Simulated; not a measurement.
# KRh: what a guessed cell relaxes into

The task: take a trial cell of KRh to zero force and stress.

Program: an electronic-structure code. Level of theory: DFT PBE, scalar-relativistic, plane waves, PAW. These are calculated values, not measurements.

## Step 1: Starting point

It takes space group Cmmm (No. 65, orthorhombic). The conventional cell has a = 4.304 Å, b = 6.086 Å, c = 6.086 Å, α = 90.00°, β = 90.00°, γ = 90.00°. K (site symmetry mmm) is surrounded by 4 K at 3.73 Å and 4 Rh at 3.73 Å. Rh (site symmetry mmm) has 4 K at 3.73 Å and 4 Rh at 3.73 Å as nearest neighbours.

As a file:

```
CELL_PARAMETERS angstrom
2.15182 -3.04314 0.00000
2.15182 3.04314 0.00000
0.00000 0.00000 6.08627
ATOMIC_POSITIONS crystal
K 0.00000 0.00000 0.00000
Rh 0.50000 0.50000 0.50000
```

A structure generator made this guess: ordered superstructure of bcc (Cmmm, No. 65). The dimensions are guesses.

## Step 2: A first look at the guess

Input file input.yaml:

```yaml
crystal:
  lattice:
    - [2.15182308, -3.04313738, 0.0]
    - [2.15182308, 3.04313738, 0.0]
    - [0.0, 0.0, 6.08627476]
  atoms:
    - { symbol: K, position: [0.0, 0.0, 0.0] }
    - { symbol: Rh, position: [0.5, 0.5, 0.5] }
basis:
  ecutwfc: 420
kpoints:
  mp_grid: { grid: [6, 6, 4] }
hamiltonian:
  xc: pbe
scf:
  occupations: { method: gaussian, width: 0.1 }
  lower_state_search: "off"
output:
  forces: true
  stress: true
  eigenvalues: true
```

On the command line:

```sh
$ dft run input.yaml --threads 1 --pin off --max-ram 2048MiB --backend cpu --events-out ev --progress --plain --runs-dir out
```

Standard output, shortened:

```text
[...]
SCF converged after 9 iterations
Free energy (F): -7937.568279 eV
[...]
E sigma→0 (E₀):  -7937.543492 eV
Entropy (-TS):   -0.049574 eV (-24.787 meV/atom)
Fermi energy:    4.278927 eV
[...]
--- Forces (eV/Å), atoms counted from 1 ---
  atom   1  K      0.00000000     0.00000000     0.00000000
  atom   2  Rh    -0.00000000     0.00000000     0.00000000
[...]
--- Stress (GPa, compression-positive) ---
       -4.776153       0.000000       0.000000
        0.000000      -5.769258       0.000000
        0.000000       0.000000      -6.269925
  P = ⅓ Tr σ = -5.6051 GPa (-56.051 kbar)
--- Band table (eV; the first three rows and the last of 39) ---
  k-point 0: bands = ["-72.3069", "-40.3517", "-40.2837", "-40.0857", "-26.8201", "-10.2119", "-10.1936", "-10.1928", "1.8917", "3.5151", "3.5730", "4.1465", "4.2201", "4.3147", "6.5270", "6.7541", "9.3730"]
[...]
```

It took 1.6 s on 1 thread of Intel Xeon 6975P-C (Granite Rapids), shared host; peak memory 0.41 GiB.

From the probe: pressure -5.6 GPa, largest force 0.00 eV/Å, gap on this mesh none (metal). A guess like this is first relaxed loosely on the coarse mesh.

## Step 3: A loose first relaxation

input.yaml: that of step 2 with these lines changed.

```diff
@@ -21 +21,6 @@
   eigenvalues: true
+relax:
+  adjacent_minimum: "off"
+  f_tol: 0.04
+  max_steps: 70
+  cell: { stress_tol: 0.4 }
```

On the command line:

```sh
$ dft run input.yaml --threads 1 --pin off --max-ram 2048MiB --backend cpu --events-out ev --progress --plain --runs-dir out
```

Standard output:

```text
Warning: RAYON_NUM_THREADS=1 ignored (pool sized by the plan → 1); use --threads N
Engine: dft, x86_64-unknown-linux-gnu
Pseudopotentials: kind: paw
Pseudopotential: K, paw, valence charge 9, recommended cutoff 420 eV (normal), K.paw
Pseudopotential: Rh, paw, valence charge 17, recommended cutoff 420 eV (normal), Rh.paw
Functional definition: PBE
  parameter kappa = 0.804
  parameter beta = 0.06672455060314922
  exchange = pbe_x(kappa = kappa, mu = beta*pi^2/3)
  correlation = pbe_c(beta = beta)
Crystal: 2 atoms, lattice volume = 79.709 Å³
Basis set: ecut = 420 eV, 1565 PW (Γ), exchange–correlation on 50×50×90 points (8 copies of the dense FFT grid, shifted against one another)
Bands: 17, of which v1, the nominal top of the filled ones, is band 13 counted from 1 (12 counted from 0)
Symmetry: 8 space group operations
Space group: Cmmm (ITA 65), of the structure as read, at distance tolerance 4.3e-5 Å
k-points: 39 of 144
Non-local potential: K, projectors of the file, l = 0: 3, l = 1: 2, l = 2: 2
Non-local potential: Rh, projectors of the file, l = 0: 3, l = 1: 2, l = 2: 2, l = 3: 1
PAW form: soft (Blöchl's): semilocal exchange-correlation on the pseudo side does not see the compensation charge
PAW one-centre angular grid: K, 110 points (default); XC on 64 Gauss nodes
PAW one-centre angular grid: Rh, 590 points (default); XC on 64 Gauss nodes
Initial density: superposition of atomic densities (neutral atoms: chi_scale 0, normalization atom), corrected by the library's trained network
Initial wavefunctions: pseudopotential atomic-orbital guess
Functional: x = pbe(κ = 0.804, μ = 0.2195149727645171), c = pbe(β = 0.06672455060314922)
SCF iter   1: F=—  HF=-7937.579173 eV  |F-HF|=—  |Δ(HF+E_count)|=         —  Δρ=1.23e-2  dr2=7.91e-2  ethr=1.77e-3  ⟨swp⟩=5.2  Hψ=3236  notcnv=0
preconditioner: auto → Kerker (q_TF=auto, 2.264 Å⁻¹)  [metal: Δε(μ)=0.008 eV  Ē_g=8.513 eV  σ=0.100 eV  W_gap=0.04  n_scr=18 (ndim 8)  ℏωp=16.6 eV  f_vac=0.000  D(μ)=8.92/eV (n_scr^D=122)]
SCF iter   2: F=—  HF=-7937.570350 eV  |F-HF|=—  |Δ(HF+E_count)|=   8.82e-3  Δρ=6.84e-3  dr2=1.89e-2  ethr=3.04e-4  ⟨swp⟩=1.0  Hψ=975  notcnv=0
SCF iter   3: F=—  HF=-7937.569309 eV  |F-HF|=—  |Δ(HF+E_count)|=   1.04e-3  Δρ=2.42e-3  dr2=7.73e-3  ethr=7.26e-5  ⟨swp⟩=1.0  Hψ=663  notcnv=0
SCF iter   4: F=—  HF=-7937.568671 eV  |F-HF|=—  |Δ(HF+E_count)|=   6.38e-4  Δρ=1.34e-3  dr2=2.60e-3  ethr=2.97e-5  ⟨swp⟩=1.0  Hψ=663  notcnv=0
SCF iter   5: F=—  HF=-7937.568399 eV  |F-HF|=—  |Δ(HF+E_count)|=   2.72e-4  Δρ=4.96e-4  dr2=5.79e-4  ethr=1.00e-5  ⟨swp⟩=1.0  Hψ=663  notcnv=0
SCF iter   6: F=—  HF=-7937.568296 eV  |F-HF|=—  |Δ(HF+E_count)|=   1.03e-4  Δρ=2.19e-4  dr2=5.40e-5  ethr=2.23e-6  ⟨swp⟩=1.9  Hψ=724  notcnv=0
SCF iter   7: F=—  HF=-7937.568279 eV  |F-HF|=—  |Δ(HF+E_count)|=   1.76e-5  Δρ=7.80e-5  dr2=8.22e-6  ethr=2.08e-7  ⟨swp⟩=2.3  Hψ=824  notcnv=0
SCF iter   8: F=—  HF=-7937.568279 eV  |F-HF|=—  |Δ(HF+E_count)|=   1.53e-7  Δρ=1.71e-5  dr2=2.95e-7  ethr=3.16e-8  ⟨swp⟩=2.1  Hψ=827  notcnv=0
SCF iter   9: F=-7937.568279 eV  HF=-7937.568279 eV  |F-HF|=3.16e-9  |Δ(HF+E_count)|=   2.08e-7  Δρ=1.05e-5  dr2=4.00e-8  ethr=3.85e-10  ⟨swp⟩=5.1  Hψ=2907  notcnv=0
SCF 1 converged in 9 iterations: F = -7937.568279 eV  dr2 = 4.00e-8
relax step   1: F+E_penalty+E_count = -7937.56827890 eV  Δ(F+E_penalty+E_count) = +0.000e0 eV  max|allowed force component| = 6.360e-30 eV/Å  Δτ_max = 0.0000 Å  P = -5.605 GPa  Ω = 79.709 Å³  (9 SCF iters, dr2 threshold 1.00e-7 eV, accepted)
Crystal: 2 atoms, lattice volume = 70.178 Å³
Basis set: ecut = 420 eV, 1361 PW (Γ), exchange–correlation on 50×50×90 points (8 copies of the dense FFT grid, shifted against one another)
Initial density: handed on by an earlier stage of this run
Initial wavefunctions: those handed on with the density
iter 1 solved again at ethr=2.30e-3 eV; its pass at ethr=3.10e-3 eV (dr2=5.98e-1 eV) is discarded
SCF iter   1: F=—  HF=-7937.991486 eV  |F-HF|=—  |Δ(HF+E_count)|=         —  Δρ=2.28e-2  dr2=6.04e-1  ethr=2.30e-3  ⟨swp⟩=1.0  Hψ=4038  notcnv=0
preconditioner: auto → Kerker (q_TF=auto, 2.312 Å⁻¹)  [metal: Δε(μ)=0.037 eV  Ē_g=8.637 eV  σ=0.100 eV  W_gap=0.21  n_scr=18 (ndim 8)  ℏωp=17.7 eV  f_vac=0.000  D(μ)=8.52/eV (n_scr^D=114)]
SCF iter   2: F=—  HF=-7937.940930 eV  |F-HF|=—  |Δ(HF+E_count)|=   5.06e-2  Δρ=1.00e-2  dr2=1.57e-1  ethr=2.30e-3  ⟨swp⟩=1.1  Hψ=666  notcnv=0
SCF iter   3: F=—  HF=-7937.925232 eV  |F-HF|=—  |Δ(HF+E_count)|=   1.57e-2  Δρ=5.91e-3  dr2=2.66e-2  ethr=6.05e-4  ⟨swp⟩=1.1  Hψ=667  notcnv=0
SCF iter   4: F=—  HF=-7937.921936 eV  |F-HF|=—  |Δ(HF+E_count)|=   3.30e-3  Δρ=1.74e-3  dr2=6.89e-3  ethr=1.02e-4  ⟨swp⟩=1.0  Hψ=759  notcnv=0
SCF iter   5: F=—  HF=-7937.919931 eV  |F-HF|=—  |Δ(HF+E_count)|=   2.01e-3  Δρ=6.62e-4  dr2=7.31e-4  ethr=2.65e-5  ⟨swp⟩=1.7  Hψ=724  notcnv=0
SCF iter   6: F=—  HF=-7937.919753 eV  |F-HF|=—  |Δ(HF+E_count)|=   1.78e-4  Δρ=3.61e-4  dr2=8.85e-5  ethr=2.81e-6  ⟨swp⟩=1.8  Hψ=716  notcnv=0
SCF iter   7: F=—  HF=-7937.919755 eV  |F-HF|=—  |Δ(HF+E_count)|=   1.69e-6  Δρ=2.97e-4  dr2=2.38e-5  ethr=3.40e-7  ⟨swp⟩=2.4  Hψ=1021  notcnv=0
SCF iter   8: F=—  HF=-7937.919754 eV  |F-HF|=—  |Δ(HF+E_count)|=   8.45e-7  Δρ=5.03e-5  dr2=1.77e-6  ethr=9.16e-8  ⟨swp⟩=1.0  Hψ=671  notcnv=0
SCF iter   9: F=—  HF=-7937.919756 eV  |F-HF|=—  |Δ(HF+E_count)|=   1.64e-6  Δρ=1.75e-5  dr2=2.29e-7  ethr=6.82e-9  ⟨swp⟩=2.1  Hψ=910  notcnv=0
SCF iter  10: F=-7937.919756 eV  HF=-7937.919756 eV  |F-HF|=7.72e-9  |Δ(HF+E_count)|=   1.10e-7  Δρ=7.97e-6  dr2=3.59e-8  ethr=7.69e-10  ⟨swp⟩=5.0  Hψ=2629  notcnv=0
SCF 2 converged in 10 iterations: F = -7937.919756 eV  dr2 = 3.59e-8
relax step   2: F+E_penalty+E_count = -7937.91975571 eV  Δ(F+E_penalty+E_count) = -3.515e-1 eV  max|allowed force component| = 1.888e-29 eV/Å  Δτ_max = 0.0000 Å  P = -5.989 GPa  Ω = 70.178 Å³  energy of the carried Pulay correction = +7.932e-4 eV  (10 SCF iters, dr2 threshold 2.00e-7 eV, accepted)
Crystal: 2 atoms, lattice volume = 61.540 Å³
Basis set: ecut = 420 eV, 1209 PW (Γ), exchange–correlation on 50×50×90 points (8 copies of the dense FFT grid, shifted against one another)
iter 1 solved again at ethr=2.37e-3 eV; its pass at ethr=3.10e-3 eV (dr2=6.17e-1 eV) is discarded
SCF iter   1: F=—  HF=-7938.330817 eV  |F-HF|=—  |Δ(HF+E_count)|=         —  Δρ=2.54e-2  dr2=6.22e-1  ethr=2.37e-3  ⟨swp⟩=1.0  Hψ=4064  notcnv=0
preconditioner: auto → Kerker (q_TF=auto, 2.363 Å⁻¹)  [metal: Δε(μ)=0.025 eV  Ē_g=8.862 eV  σ=0.100 eV  W_gap=0.14  n_scr=18 (ndim 8)  ℏωp=18.9 eV  f_vac=0.000  D(μ)=7.72/eV (n_scr^D=110)]
SCF iter   2: F=—  HF=-7938.276592 eV  |F-HF|=—  |Δ(HF+E_count)|=   5.42e-2  Δρ=1.10e-2  dr2=1.63e-1  ethr=2.37e-3  ⟨swp⟩=1.1  Hψ=666  notcnv=0
SCF iter   3: F=—  HF=-7938.259419 eV  |F-HF|=—  |Δ(HF+E_count)|=   1.72e-2  Δρ=5.46e-3  dr2=2.63e-2  ethr=6.25e-4  ⟨swp⟩=1.1  Hψ=676  notcnv=0
SCF iter   4: F=—  HF=-7938.256020 eV  |F-HF|=—  |Δ(HF+E_count)|=   3.40e-3  Δρ=1.81e-3  dr2=6.88e-3  ethr=1.01e-4  ⟨swp⟩=1.0  Hψ=743  notcnv=0
SCF iter   5: F=—  HF=-7938.253997 eV  |F-HF|=—  |Δ(HF+E_count)|=   2.02e-3  Δρ=7.59e-4  dr2=6.90e-4  ethr=2.65e-5  ⟨swp⟩=1.9  Hψ=735  notcnv=0
SCF iter   6: F=—  HF=-7938.253851 eV  |F-HF|=—  |Δ(HF+E_count)|=   1.45e-4  Δρ=5.67e-4  dr2=1.19e-4  ethr=2.65e-6  ⟨swp⟩=1.9  Hψ=753  notcnv=0
SCF iter   7: F=—  HF=-7938.253833 eV  |F-HF|=—  |Δ(HF+E_count)|=   1.77e-5  Δρ=1.29e-4  dr2=1.40e-5  ethr=4.59e-7  ⟨swp⟩=1.7  Hψ=848  notcnv=0
SCF iter   8: F=—  HF=-7938.253839 eV  |F-HF|=—  |Δ(HF+E_count)|=   5.45e-6  Δρ=5.46e-5  dr2=1.37e-6  ethr=5.40e-8  ⟨swp⟩=2.2  Hψ=899  notcnv=0
SCF iter   9: F=-7938.253840 eV  HF=-7938.253840 eV  |F-HF|=5.67e-9  |Δ(HF+E_count)|=   7.53e-7  Δρ=1.75e-5  dr2=1.63e-7  ethr=7.69e-10  ⟨swp⟩=3.0  Hψ=2636  notcnv=0
SCF 3 converged in 9 iterations: F = -7938.253840 eV  dr2 = 1.63e-7
relax step   3: F+E_penalty+E_count = -7938.25383955 eV  Δ(F+E_penalty+E_count) = -3.341e-1 eV  max|allowed force component| = 6.311e-30 eV/Å  Δτ_max = 0.0000 Å  P = -6.053 GPa  Ω = 61.540 Å³  energy of the carried Pulay correction = +1.625e-3 eV  (9 SCF iters, dr2 threshold 2.00e-7 eV, accepted)
[... from here on, the SCF cycles and remarks between the steps are left out ...]
relax step   4: F+E_penalty+E_count = -7938.53691061 eV  Δ(F+E_penalty+E_count) = -2.831e-1 eV  max|allowed force component| = 5.029e-29 eV/Å  Δτ_max = 0.0000 Å  P = -5.519 GPa  Ω = 54.342 Å³  energy of the carried Pulay correction = +2.413e-3 eV  (9 SCF iters, dr2 threshold 2.00e-7 eV, accepted)
relax step   5: F+E_penalty+E_count = -7938.76213816 eV  Δ(F+E_penalty+E_count) = -2.252e-1 eV  max|allowed force component| = 6.360e-30 eV/Å  Δτ_max = 0.0000 Å  P = -3.962 GPa  Ω = 48.131 Å³  energy of the carried Pulay correction = +3.176e-3 eV  (9 SCF iters, dr2 threshold 2.00e-7 eV, accepted)
relax step   6: F+E_penalty+E_count = -7938.88965005 eV  Δ(F+E_penalty+E_count) = -1.275e-1 eV  max|allowed force component| = 6.311e-30 eV/Å  Δτ_max = 0.0000 Å  P = -1.004 GPa  Ω = 43.076 Å³  energy of the carried Pulay correction = +3.860e-3 eV  (7 SCF iters, dr2 threshold 2.00e-7 eV, accepted)
relax step   7: F+E_penalty+E_count = -7938.96318241 eV  Δ(F+E_penalty+E_count) = -7.353e-2 eV  max|allowed force component| = 6.360e-30 eV/Å  Δτ_max = 0.0000 Å  P = +0.489 GPa  Ω = 40.826 Å³  energy of the carried Pulay correction = +4.168e-3 eV  (6 SCF iters, dr2 threshold 2.00e-7 eV, accepted)
relax step   8: F+E_penalty+E_count = -7939.02491450 eV  Δ(F+E_penalty+E_count) = -6.173e-2 eV  max|allowed force component| = 6.163e-32 eV/Å  Δτ_max = 0.0000 Å  P = +0.798 GPa  Ω = 39.887 Å³  energy of the carried Pulay correction = +4.297e-3 eV  (6 SCF iters, dr2 threshold 2.00e-7 eV, accepted)
relax step   9: F+E_penalty+E_count = -7938.93399321 eV  Δ(F+E_penalty+E_count) = +9.092e-2 eV  max|allowed force component| = 6.311e-30 eV/Å  Δτ_max = 0.0000 Å  P = -4.992 GPa  Ω = 45.552 Å³  energy of the carried Pulay correction = +3.544e-3 eV  (8 SCF iters, dr2 threshold 2.00e-7 eV, rejected (line search))
relax step  10: F+E_penalty+E_count = -7939.02829018 eV  Δ(F+E_penalty+E_count) = -3.376e-3 eV  max|allowed force component| = 5.039e-29 eV/Å  Δτ_max = 0.0000 Å  P = -0.007 GPa  Ω = 40.376 Å³  energy of the carried Pulay correction = +4.234e-3 eV  (7 SCF iters, accepted)
Basis set: ecut = 420 eV, 799 PW (Γ), exchange–correlation on 40×40×80 points (8 copies of the dense FFT grid, shifted against one another)
Initial wavefunctions: pseudopotential atomic-orbital guess (no wavefunctions were taken with the density)
iter 1 solved again at ethr=4.37e-6 eV; its pass at ethr=3.10e-3 eV (dr2=1.14e-3 eV) is discarded
SCF iter   1: F=—  HF=-7939.025446 eV  |F-HF|=—  |Δ(HF+E_count)|=         —  Δρ=6.70e-4  dr2=2.54e-5  ethr=4.37e-6  ⟨swp⟩=2.3  Hψ=4734  notcnv=0
preconditioner: auto → none  [metal: Δε(μ)=0.081 eV  Ē_g=10.036 eV  σ=0.100 eV  W_gap=0.39  n_scr=8 (ndim 8)  ℏωp=23.4 eV  f_vac=0.000  D(μ)=1.92/eV (n_scr^D=22)]
SCF iter   2: F=—  HF=-7939.025465 eV  |F-HF|=—  |Δ(HF+E_count)|=   1.88e-5  Δρ=2.89e-4  dr2=4.22e-6  ethr=9.77e-8  ⟨swp⟩=2.0  Hψ=1163  notcnv=0
SCF iter   3: F=—  HF=-7939.025472 eV  |F-HF|=—  |Δ(HF+E_count)|=   7.87e-6  Δρ=6.09e-5  dr2=2.55e-7  ethr=1.62e-8  ⟨swp⟩=2.0  Hψ=1105  notcnv=0
SCF iter   4: F=—  HF=-7939.025473 eV  |F-HF|=—  |Δ(HF+E_count)|=   9.01e-7  Δρ=1.18e-5  dr2=1.12e-8  ethr=9.80e-10  ⟨swp⟩=2.0  Hψ=1170  notcnv=0
iter 5 did not close the SCF: its close was put off for the readings that it lacked (scf_convergence_deferred on its scf_iter line)
SCF iter   5: F=-7939.025473 eV  HF=-7939.025473 eV  |F-HF|=2.00e-10  |Δ(HF+E_count)|=   2.15e-8  Δρ=2.35e-6  dr2=8.16e-10  ethr=4.29e-11  ⟨swp⟩=2.6  Hψ=1100  notcnv=0
SCF iter   6: F=-7939.025473 eV  HF=-7939.025473 eV  |F-HF|=2.73e-12  |Δ(HF+E_count)|=  4.78e-10  Δρ=1.68e-7  dr2=6.97e-12  ethr=3.14e-12  ⟨swp⟩=2.0  Hψ=2589  notcnv=0
SCF 11 converged in 6 iterations: F = -7939.025473 eV  dr2 = 6.97e-12
relax step  11: F+E_penalty+E_count = -7939.02547335 eV  Δ(F+E_penalty+E_count) = +2.817e-3 eV  max|allowed force component| = 9.861e-32 eV/Å  Δτ_max = 0.0000 Å  P = -0.024 GPa  Ω = 40.376 Å³  stress off target by 2.01e-1 GPa  SCF on the basis re-selected at this cell (its energy is not comparable with the rows above)  (6 SCF iters)
basis re-selected at this cell: Δ(F+E_penalty+E_count) = +2.817e-3 eV, ΔP = -0.016 GPa vs the last step (what re-selecting the basis moved, of the pressure what is left beyond the Pulay correction that the steps carried, after the strain that the cell walked since its last selection, with what the two solves' SCF thresholds leave and, on support functions, any second-order correction that the steps lacked; it is no measure of the basis error at this ecutwfc). The dense FFT grid was sized anew with the basis: this SCF ran on 20×20×40 points, the steps before it on 25×25×45, so part of this shift can come from that change (see relax.cell in the input reference). This SCF's stress stands 2.01e-1 GPa from its target on what of the cell is left free (relax.cell.stress_tol is 4.00e-1 GPa) and its largest allowed force component is 9.86e-32 eV/Å (relax.f_tol is 4.00e-2 eV/Å): within both
SCF converged after 6 iterations
Free energy (F): -7939.025473 eV
Harris-Foulkes:  -7939.025473 eV  (|F-HF|=2.73e-12)
Internal energy: -7939.015843 eV  (E = F + TS)
E sigma→0 (E₀):  -7939.020658 eV
Entropy (-TS):   -0.009630 eV (-4.815 meV/atom)
Fermi energy:    12.148123 eV
--- Per-component energies (eV) ---
  E_band       = -282.084537
  E_kinetic    = 827.925316
  E_local      = -2814.672897  (includes V_loc(G=0)·N_el)
  E_nonlocal   = 370.448327
  E_hartree    = 1039.326814
  E_xc         = -356.314475
  E_vxc        = -442.401409  (∫ρ·V_xc dr)
  E_paw        = -4370.009729  (= ΣΔE_a)
  E_vpaw       = -302.038289  (= ΣTr[D̂ρ^β])
  E_aug_tail   = 0.000877  (compensation charges beyond the density's cutoff)
  E_ewald      = -2635.720076
  E_smearing   = -0.009630  (= −TS)
  E_closure    = 0.000000  (closes the sum)
  Σ components = -7939.025473   (vs F -7939.025473, Δ=0.00e0)
--- Forces (eV/Å), atoms counted from 1 ---
  atom   1  K     -0.00000000    -0.00000000     0.00000000
  atom   2  Rh     0.00000000     0.00000000     0.00000000
  max |Σ_I F_I| component: 1.97e-31 eV/Å
--- Stress (GPa, compression-positive) ---
       -0.200954       0.000000       0.000000
        0.000000       0.070891       0.000000
        0.000000       0.000000       0.059553
  P = ⅓ Tr σ = -0.0235 GPa (-0.235 kbar)
--- Band table (eV; the first three rows and the last of 39) ---
  k-point 0: bands = ["-65.3847", "-33.3102", "-33.2720", "-32.9618", "-20.0277", "-3.2293", "-2.1853", "-2.0137", "7.6061", "9.9166", "10.3880", "11.0051", "12.1554", "12.3242", "14.3026", "14.5468", "17.7316"]
  k-point 1: bands = ["-65.3847", "-33.3102", "-33.2720", "-32.9618", "-20.0264", "-3.2590", "-2.1863", "-2.0136", "7.8694", "10.1478", "10.3903", "11.0182", "12.1872", "12.3222", "12.8458", "15.1642", "17.7141"]
  k-point 2: bands = ["-65.3847", "-33.3101", "-33.2720", "-32.9619", "-20.0251", "-3.2883", "-2.1873", "-2.0136", "8.1445", "10.3926", "10.8776", "11.0356", "11.3998", "12.2195", "12.3203", "15.2823", "17.6967"]
  k-point 38: bands = ["-65.3539", "-33.5729", "-33.3486", "-32.9250", "-19.3362", "-4.7502", "-2.8932", "-2.5966", "8.9585", "9.8573", "11.6679", "11.6924", "12.8953", "13.0908", "13.4623", "17.9111", "18.8007"]
--- Relaxed structure (10 steps of the walk, 9 accepted, 1 SCFs on fresh bases) ---
  F+E_penalty+E_count = -7939.02547335 eV   max|allowed force component| = 9.861e-32 eV/Å   (the final SCF, on the basis selected at the relaxed cell)
  cell:  # Å, volume = 40.3755 Å³
    - [1.502026495151833, -2.4546159898939974, 4.805735406321872e-17]
    - [1.502026495151833, 2.4546159898939974, 4.8057354063218683e-17]
    - [1.3592672361677219e-16, -3.431832070551908e-32, 5.475538876679103]
  atoms:
    - { symbol: K, position: [6.52428189076882e-37, 1.2704715852365584e-36, 0.0] }
    - { symbol: Rh, position: [0.5000000000000001, 0.5000000000000001, 0.5] }
```

Wall time 17 s (1 thread of Intel Xeon 6975P-C (Granite Rapids), shared host); peak memory 0.41 GiB.

The steps of the relaxation:

```csv
step,energy from step 1 (eV/cell),largest force component (eV/Å),pressure (GPa),volume (Å³)
1,0.0000,0.0000,-5.61,79.71
2,-0.3515,0.0000,-5.99,70.18
3,-0.6856,0.0000,-6.05,61.54
4,-0.9686,0.0000,-5.52,54.34
5,-1.1939,0.0000,-3.96,48.13
6,-1.3214,0.0000,-1.00,43.08
7,-1.3949,0.0000,0.49,40.83
8,-1.4566,0.0000,0.80,39.89
9,-1.3657,0.0000,-4.99,45.55
10,-1.4600,0.0000,-0.01,40.38
11,-1.4572,0.0000,-0.02,40.38
```

Step 1 is the start. Step 11 repeats the geometry before it on a plane-wave basis chosen anew for that cell, so its energy need not be comparable with the rows above. Step 9 was tried and not accepted.

Lengths and angles in the start's conventional setting:

|  | before | after | change |
| --- | --- | --- | --- |
| a (Å) | 4.304 | 3.004 | -30.2 % |
| b (Å) | 6.086 | 4.909 | -19.3 % |
| c (Å) | 6.086 | 5.476 | -10.0 % |
| volume (Å³/atom) | 39.85 | 20.19 | -49.3 % |
| shortest distance (Å) | 3.727 | 2.878 | -22.8 % |
| space group (0.01 Å) | Cmmm | Cmmm | same |

The run keeps the 8 symmetry operations of the start, so it could not have lowered the symmetry.

## Step 4: Spin check on a coarse mesh

Input file input.yaml:

```yaml
crystal:
  lattice:
    - [1.5020264952, -2.4546159899, 0.0]
    - [1.5020264952, 2.4546159899, 0.0]
    - [0.0, 0.0, 5.4755388767]
  atoms:
    - { symbol: K, position: [0.0, 0.0, 0.0] }
    - { symbol: Rh, position: [0.5, 0.5, 0.5], spin: 1.0 }
basis:
  ecutwfc: 420
kpoints:
  mp_grid: { grid: [6, 6, 4] }
hamiltonian:
  xc: pbe
scf:
  occupations: { method: gaussian, width: 0.1 }
  lower_state_search: "off"
output:
  forces: true
  stress: true
  eigenvalues: true
  populations: true
magnetization:
  spin_polarized: true
```

On the command line:

```sh
$ dft run input.yaml --threads 1 --pin off --max-ram 2048MiB --backend cpu --events-out ev --progress --plain --runs-dir out
```

Standard output, shortened:

```text
[...]
SCF converged after 18 iterations
Magnetization: 0.1498 μB (13.0749 up, 12.9251 down)
Absolute magnetization: 0.1818 μB (∫|ρ↑−ρ↓|, with the PAW one-centre terms)
Spin contamination: 0.0005 ħ² per cell (⟨S²⟩ above its minimum at these occupations)
Per-site moments (μB) at R_I (Å): [(-0.0037516593736027348, 1.1870559774750644), (0.1619533448787694, 1.1870559774750644)]
Free energy (F): -7939.025738 eV
[...]
E sigma→0 (E₀):  -7939.021594 eV
Entropy (-TS):   -0.008288 eV (-4.144 meV/atom)
Fermi energy:    12.145426 eV
[...]
--- Forces (eV/Å), atoms counted from 1 ---
  atom   1  K     -0.00000000     0.00000000     0.00000000
  atom   2  Rh     0.00000000     0.00000000     0.00000000
[...]
--- Stress (GPa, compression-positive) ---
       -0.193141       0.000000       0.000000
        0.000000       0.145011       0.000000
        0.000000       0.000000       0.092892
  P = ⅓ Tr σ = 0.0149 GPa (0.149 kbar)
--- Band table (eV; the first three rows and the last of 78) ---
  k-point 0 ↑: bands = ["-65.4439", "-33.3590", "-33.3290", "-33.0418", "-20.0264", "-3.2271", "-2.1844", "-2.0122", "7.6043", "9.8962", "10.3512", "10.9705", "12.0638", "12.2352", "14.3044", "14.5442", "17.7336", "18.8537"]
[...]
--- Löwdin populations: 2 sites ---
  site symbol       q [e]    m [muB]
     0      K      8.3102    -0.0047
     1     Rh     17.4421     0.1622
  spilling = 0.009528 (of n_electrons = 26.000000)
```

Run time: 3.8 s. Hardware: 1 thread of Intel Xeon 6975P-C (Granite Rapids), shared host; peak memory 0.37 GiB.

Per atom:

```csv
atom,moment in the atom's sphere (μB),Löwdin electrons
K1,0.00,8.31
Rh2,0.16,17.44
```

The Löwdin counts miss 0.25 of the 26 electrons, which the atomic orbitals do not span, so they are no charges.

The same cell is solved with trial moments on Rh. The largest site moment that stays is 0.16 μB and the cell's total 0.15 μB. The workflow keeps spin only above 0.25 μB on a site, so the next run goes without spin.

(Part 1 of 2 ends here.)
